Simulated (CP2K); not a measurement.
# CH6BFSi (SMILES C[SiH2]BF): GFN2-xTB

What is the energy difference between two shapes of CH6BFSi at GFN2-xTB? 

The calculation is run with CP2K 2026.2.

1 further run of the same task is left out (it didn't finish).

## (1) The system as given

CH6BFSi has 10 atoms, charge 0, and is taken as a singlet. As SMILES, `C[SiH2]BF`. The shape is that of a GFN2-xTB optimisation. This is one conformer, not always the lowest.

Bond lengths: C1–Si2 1.909 Å, Si2–B3 1.979 Å, B3–F4 1.318 Å, C1–H5 1.087 Å, C1–H6 1.086 Å, C1–H7 1.087 Å, Si2–H8 1.475 Å, Si2–H9 1.473 Å, B3–H10 1.181 Å. Some angles: C1–Si2–B3 110.8°, Si2–B3–F4 119.7°, C1–Si2–H8 106.7°, C1–Si2–H9 107.0°, B3–Si2–H8 112.9°, B3–Si2–H9 113.8°, Si2–C1–H5 111.5°, Si2–C1–H6 111.2°, Si2–C1–H7 111.1°, Si2–B3–H10 126.8°.

## (2) Energy and gradient at GFN2-xTB

Input file molecule.xyz:

```xyz
10

C     -1.251660     0.610570    -0.442480
Si     0.033180    -0.154690     0.744060
B      1.702800    -0.599150    -0.221080
F      1.672460    -1.470430    -1.208960
H     -0.878470     1.525050    -0.896860
H     -2.171560     0.854600     0.079650
H     -1.500280    -0.077370    -1.246230
H     -0.606840    -1.332960     1.358400
H      0.222110     0.801950     1.848620
H      2.778270    -0.157570    -0.015120
```

Input file cp2k_ase.py:

```python
import numpy as np
from ase.io import read
from ase.calculators.cp2k import CP2K

atoms = read("molecule.xyz")
atoms.set_cell([16.9, 15.0, 15.1])
atoms.center()
inp = """
&FORCE_EVAL
  METHOD QS
  &DFT
    CHARGE 0
    MULTIPLICITY 1
    &QS
      METHOD XTB
      EPS_DEFAULT 1.0E-10
      &XTB
        GFN_TYPE TBLITE
        &TBLITE
          METHOD GFN2
        &END TBLITE
        CHECK_ATOMIC_CHARGES F
      &END XTB
    &END QS
    &POISSON
      PERIODIC NONE
      POISSON_SOLVER ANALYTIC
    &END POISSON
    &SCF
      SCF_GUESS ATOMIC
      EPS_SCF 1.0E-07
      MAX_SCF 150
      ADDED_MOS 8
      &DIAGONALIZATION
        ALGORITHM STANDARD
      &END DIAGONALIZATION
      &MIXING
        METHOD DIRECT_P_MIXING
        ALPHA 0.4
      &END MIXING
      &SMEAR ON
        METHOD FERMI_DIRAC
        ELECTRONIC_TEMPERATURE [K] 300
      &END SMEAR
    &END SCF
    # extra output
    &PRINT
      &MOMENTS
        PERIODIC F
        REFERENCE COM
        MAX_MOMENT 1
      &END MOMENTS
      &MO ON
        ENERGIES T
        OCCUPATION_NUMBERS T
        NDIGITS 6
        &EACH
          QS_SCF 0
        &END EACH
        ADD_LAST NUMERIC
      &END MO
      &HIRSHFELD OFF
      &END HIRSHFELD
    &END PRINT
  &END DFT
  # structure
  &SUBSYS
  &END SUBSYS
&END FORCE_EVAL
"""
calc = CP2K(command="cp2k.psmp -s", label="molecule", inp=inp, basis_set=None, basis_set_file=None, potential_file=None, pseudo_potential=None, xc=None, cutoff=None, max_scf=None, charge=None, uks=False,
            force_eval_method=None, print_level="LOW", poisson_solver=None, stress_tensor=False)
atoms.calc = calc
print("E / eV:", round(atoms.get_potential_energy(), 6))
forces = atoms.get_forces()
print(np.array2string(forces, precision=5, suppress_small=True))
print("largest force / (eV/A): %.4f" % np.linalg.norm(forces, axis=1).max())
```

Started as:

```
$ OMP_NUM_THREADS=1 python cp2k_ase.py
```

The program printed:

```text
E / eV: -351.395004
[[-0.0004   0.00229  0.00609]
 [ 0.00122  0.00059 -0.00788]
 [ 0.00032  0.0003  -0.00004]
 [ 0.00174  0.0018   0.0054 ]
 [-0.00027 -0.00002  0.00153]
 [ 0.00212 -0.00279 -0.00242]
 [ 0.00111  0.00051 -0.00204]
 [-0.00091 -0.0017   0.00166]
 [ 0.00076  0.00133  0.00097]
 [-0.00568 -0.00232 -0.00326]]
largest force / (eV/A): 0.0080
```

molecule.out, shortened:

```text
CP2K| version string:                                       CP2K version 2026.2
[...]
 GLOBAL| Method name                                                        CP2K
[...]
 GLOBAL| Run type                                                   ENERGY_FORCE
[...]
 *** WARNING in qs_kind_types.F:2330 :: Information provided in the input ***
 *** file regarding BASIS for KIND <C> will be ignored!                   ***
 *** WARNING in qs_kind_types.F:2330 :: Information provided in the input ***
 *** file regarding BASIS for KIND <Si> will be ignored!                  ***
 *** WARNING in qs_kind_types.F:2330 :: Information provided in the input ***
 *** file regarding BASIS for KIND <B> will be ignored!                   ***
 *** WARNING in qs_kind_types.F:2330 :: Information provided in the input ***
 *** file regarding BASIS for KIND <F> will be ignored!                   ***
 *** WARNING in qs_kind_types.F:2330 :: Information provided in the input ***
[... 79 lines left out ...]
  *** SCF run converged in    17 steps ***
[...]
 ENERGY| Total FORCE_EVAL ( QS ) energy [hartree]            -12.913529344502013
[...]
```

It took 0.68 s on 1 thread of Arm Neoverse V2, shared host.

## (3) The distorted shape

Input file molecule.xyz:

```xyz
10

C     -1.243341     0.635040    -0.414297
Si     0.065593    -0.175579     0.719883
B      1.696101    -0.603194    -0.235038
F      1.709595    -1.474786    -1.231500
H     -0.900586     1.492578    -0.890337
H     -2.141443     0.834661     0.080219
H     -1.504400    -0.075944    -1.209756
H     -0.604526    -1.343306     1.363488
H      0.210245     0.827427     1.828122
H      2.761929    -0.164261    -0.056053
```

Input file job.py:

```python
import numpy as np
from ase.io import read
from ase.calculators.cp2k import CP2K

atoms = read("molecule.xyz")
atoms.set_cell([16.9, 15.0, 15.1])
atoms.center()
inp = """
&FORCE_EVAL
  METHOD Quickstep
  &DFT
    &QS
      METHOD XTB
      EPS_DEFAULT 1.0E-10
      &XTB
        GFN_TYPE TBLITE
        &TBLITE
          METHOD GFN2
        &END TBLITE
        CHECK_ATOMIC_CHARGES F
      &END XTB
    &END QS
    &POISSON
      PERIODIC NONE
      POISSON_SOLVER ANALYTIC
    &END POISSON
    &SCF
      SCF_GUESS ATOMIC
      EPS_SCF 1.0E-07
      MAX_SCF 150
      ADDED_MOS 8
      &DIAGONALIZATION
        ALGORITHM STANDARD
      &END DIAGONALIZATION
      &MIXING
        METHOD DIRECT_P_MIXING
        ALPHA 0.4
      &END MIXING
      &SMEAR ON
        METHOD FERMI_DIRAC
        ELECTRONIC_TEMPERATURE [K] 300
      &END SMEAR
    &END SCF
    &PRINT
      &MOMENTS
        PERIODIC F
        REFERENCE COM
        MAX_MOMENT 1
      &END MOMENTS
      &MO ON
        ENERGIES T
        OCCUPATION_NUMBERS T
        NDIGITS 6
        &EACH
          QS_SCF 0
        &END EACH
        ADD_LAST NUMERIC
      &END MO
      &HIRSHFELD OFF
      &END HIRSHFELD
    &END PRINT
  &END DFT
  &SUBSYS
  &END SUBSYS
&END FORCE_EVAL
"""
calculator = CP2K(command="cp2k.psmp -s", label="run", inp=inp, basis_set=None, basis_set_file=None, potential_file=None, pseudo_potential=None, xc=None, cutoff=None, max_scf=None, charge=None, uks=False,
            force_eval_method=None, print_level="LOW", poisson_solver=None, stress_tensor=False)
atoms.calc = calculator
e = atoms.get_potential_energy()
f = atoms.get_forces()
print(f"energy = {e:.6f} eV")
print("forces (eV/angstrom):")
for s, v in zip(atoms.get_chemical_symbols(), f):
    print(f"{s:2s} {v[0]:10.5f} {v[1]:10.5f} {v[2]:10.5f}")
```

Started as:

```
$ OMP_NUM_THREADS=1 python job.py
```

The program printed:

```text
energy = -351.276633 eV
forces (eV/angstrom):
C     0.47319   -2.15626   -0.42643
Si   -0.75632    0.39371    0.77012
B     0.40244   -0.38722   -0.55620
F    -0.20511    0.04729    0.12608
H     0.61295    1.50766   -0.65732
H    -1.15524    0.40588    0.87175
H     0.09766    0.08929    0.07816
H     0.15510    0.19035   -0.14021
H     0.08855   -0.33314   -0.25675
H     0.28678    0.24244    0.19081
```

run.out, shortened:

```text
CP2K| version string:                                       CP2K version 2026.2
[...]
 GLOBAL| Method name                                                        CP2K
[...]
 GLOBAL| Run type                                                   ENERGY_FORCE
[...]
 *** WARNING in qs_kind_types.F:2330 :: Information provided in the input ***
 *** file regarding BASIS for KIND <C> will be ignored!                   ***
 *** WARNING in qs_kind_types.F:2330 :: Information provided in the input ***
 *** file regarding BASIS for KIND <Si> will be ignored!                  ***
 *** WARNING in qs_kind_types.F:2330 :: Information provided in the input ***
 *** file regarding BASIS for KIND <B> will be ignored!                   ***
 *** WARNING in qs_kind_types.F:2330 :: Information provided in the input ***
 *** file regarding BASIS for KIND <F> will be ignored!                   ***
 *** WARNING in qs_kind_types.F:2330 :: Information provided in the input ***
[... 80 lines left out ...]
  *** SCF run converged in    18 steps ***
[...]
 ENERGY| Total FORCE_EVAL ( QS ) energy [hartree]            -12.909179301950180
[...]
```

It took 0.68 s on 1 thread of Arm Neoverse V2, shared host.

## (4) Results

Level: GFN2-xTB.

```
                                                  quantity         value
                                 first shape: total energy  -12.91353 Eh
    first shape: dipole moment (from atomic charges alone)        1.27 D
                                  first shape: HOMO energy     -10.35 eV
                                  first shape: LUMO energy      -7.42 eV
                                first shape: HOMO–LUMO gap       2.93 eV
                             distorted shape: total energy  -12.90918 Eh
distorted shape: dipole moment (from atomic charges alone)        1.26 D
                              distorted shape: HOMO energy     -10.49 eV
                              distorted shape: LUMO energy      -7.55 eV
                            distorted shape: HOMO–LUMO gap       2.93 eV
                    energy change with the atoms displaced      0.118 eV
```

What this shows: With the atoms displaced the energy rises by 0.12 eV (11.4 kJ/mol). The dipole (first shape) comes from point charges on the atoms alone, without atomic dipoles, so it is partial. The dipole (distorted shape) comes from point charges on the atoms alone, without atomic dipoles, so it is partial.
